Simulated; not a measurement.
# CoCl3: one candidate structure, part 3 of 3

Where does CoCl3 go from the start given, BiF3 (D0_3) type (Fm-3m, No. 225)?

DFT r2SCAN, scalar-relativistic, plane waves, PAW. Earlier steps stand in the parts before.

**4. Relaxing cell and atoms**

Contents of input.yaml:

```yaml
crystal:
  lattice:
    - [0.0, 3.3563344356, 3.3563344356]
    - [3.3563344356, 0.0, 3.3563344356]
    - [3.3563344356, 3.3563344356, 0.0]
  atoms:
    - { symbol: Co, position: [0.0, 0.0, 0.0], spin: 2.94 }
    - { symbol: Cl, position: [0.5, 0.5, 0.5], spin: -0.56 }
    - { symbol: Cl, position: [0.25, 0.25, 0.25] }
    - { symbol: Cl, position: [0.75, 0.75, 0.75] }
basis:
  ecutwfc: 500
kpoints:
  mp_grid: { grid: [12, 12, 12] }
hamiltonian:
  xc: r2scan
scf:
  occupations: { method: gaussian, width: 0.1 }
output:
  forces: true
  stress: true
  eigenvalues: true
  populations: true
magnetization:
  spin_polarized: true
relax:
  adjacent_minimum: "off"
  f_tol: 0.01
  max_steps: 80
  cell: { stress_tol: 0.05 }
```

Run with:

```console
$ dft run input.yaml --threads 1 --pin off --max-ram 2560MiB --backend cpu --events-out ev --progress --plain --runs-dir out
```

Output, shortened:

```text
Warning: RAYON_NUM_THREADS=1 ignored (pool sized by the plan → 1); use --threads N
[...]
Pseudopotentials: kind: paw
Pseudopotential: Co, paw, valence charge 17, recommended cutoff 500 eV (meta_gga), Co.paw
Pseudopotential: Cl, paw, valence charge 7, recommended cutoff 500 eV (meta_gga), Cl.paw
Functional definition: r2SCAN
[...]
Crystal: 4 atoms, lattice volume = 75.618 Å³
[...]
  atoms:
    - { symbol: Co, position: [6.873878701546745e-35, -6.873878701546745e-35, -4.602510087122604e-35] }
    - { symbol: Cl, position: [0.5, 0.5, 0.5] }
    - { symbol: Cl, position: [0.25, 0.25, 0.25] }
    - { symbol: Cl, position: [0.7499999999999999, 0.7499999999999999, 0.7499999999999999] }
--- Löwdin populations: 4 sites ---
  site symbol       q [e]    m [muB]
     0     Co     15.8255     2.6791
     1     Cl      7.2526    -0.5498
     2     Cl      7.3651    -0.0658
     3     Cl      7.3651    -0.0658
  spilling = 0.005045 (of n_electrons = 38.000000)
```

Wall time 2.2 min (1 thread of Arm Neoverse V2, shared host); peak memory 0.77 GiB.

Step by step:

| step | energy from step 1 (eV/cell) | largest force component (eV/Å) | pressure (GPa) | volume (Å³) |
| --- | --- | --- | --- | --- |
| 1 | 0.0000 | 0.0000 | -0.25 | 75.62 |
| 2 | -0.0005 | 0.0000 | 0.05 | 75.18 |
| 3 | -0.0003 | 0.0000 | 0.05 | 75.18 |

Step 1 is the start. Step 3 repeats the geometry before it on a plane-wave basis chosen anew for that cell, so its energy need not be comparable with the rows above.

Lengths and angles in the start's conventional setting:

|  | before | after | change |
| --- | --- | --- | --- |
| a (Å) | 6.713 | 6.700 | -0.2 % |
| b (Å) | 6.713 | 6.700 | -0.2 % |
| c (Å) | 6.713 | 6.700 | -0.2 % |
| volume (Å³/atom) | 18.90 | 18.79 | -0.6 % |
| shortest distance (Å) | 2.907 | 2.901 | -0.2 % |
| space group (0.01 Å) | Fm-3m | Fm-3m | same |

Forces and stress were held to the start's 48 operations: a distortion of lower symmetry was not tested.

Per atom:

```csv
atom,moment in the atom's sphere (μB),Löwdin electrons
Co1,2.68,15.83
Cl2,-0.51,7.25
Cl3,-0.07,7.37
Cl4,-0.07,7.37
```

The Löwdin counts miss 0.19 of the 38 electrons, which the atomic orbitals do not span, so they are no charges.

**5. Results**

What follows sums up all 3 parts. Changes of volume or cell count from the first structure of part 1.

Formation energies count from the elements, computed with the same settings in runs not shown here.

| quantity | value |
| --- | --- |
| cell (conventional) | a = 6.700 Å, b = 6.700 Å, c = 6.700 Å, α = 90.00°, β = 90.00°, γ = 90.00° |
| space group | Fm-3m (No. 225) |
| volume | 18.79 Å³/atom |
| gap on the mesh | none (metal) |
| formation energy from the elements | +0.198 eV/atom |
| largest moment | 2.68 μB |

**Reading.** The space group stayed Fm-3m, and from the first guess the volume went from 25.05 to 18.79 Å³/atom. The formation energy of +0.20 eV/atom is positive, so the elements lie lower than this structure; another structure of the compound can lie lower. The magnetic state reached may not be the lowest one. With one magnetic atom in the cell only ferromagnetic order fits, and no U was applied, so an antiferromagnetic state was not tested. Without a U such compounds often come out metallic though many are antiferromagnetic insulators.
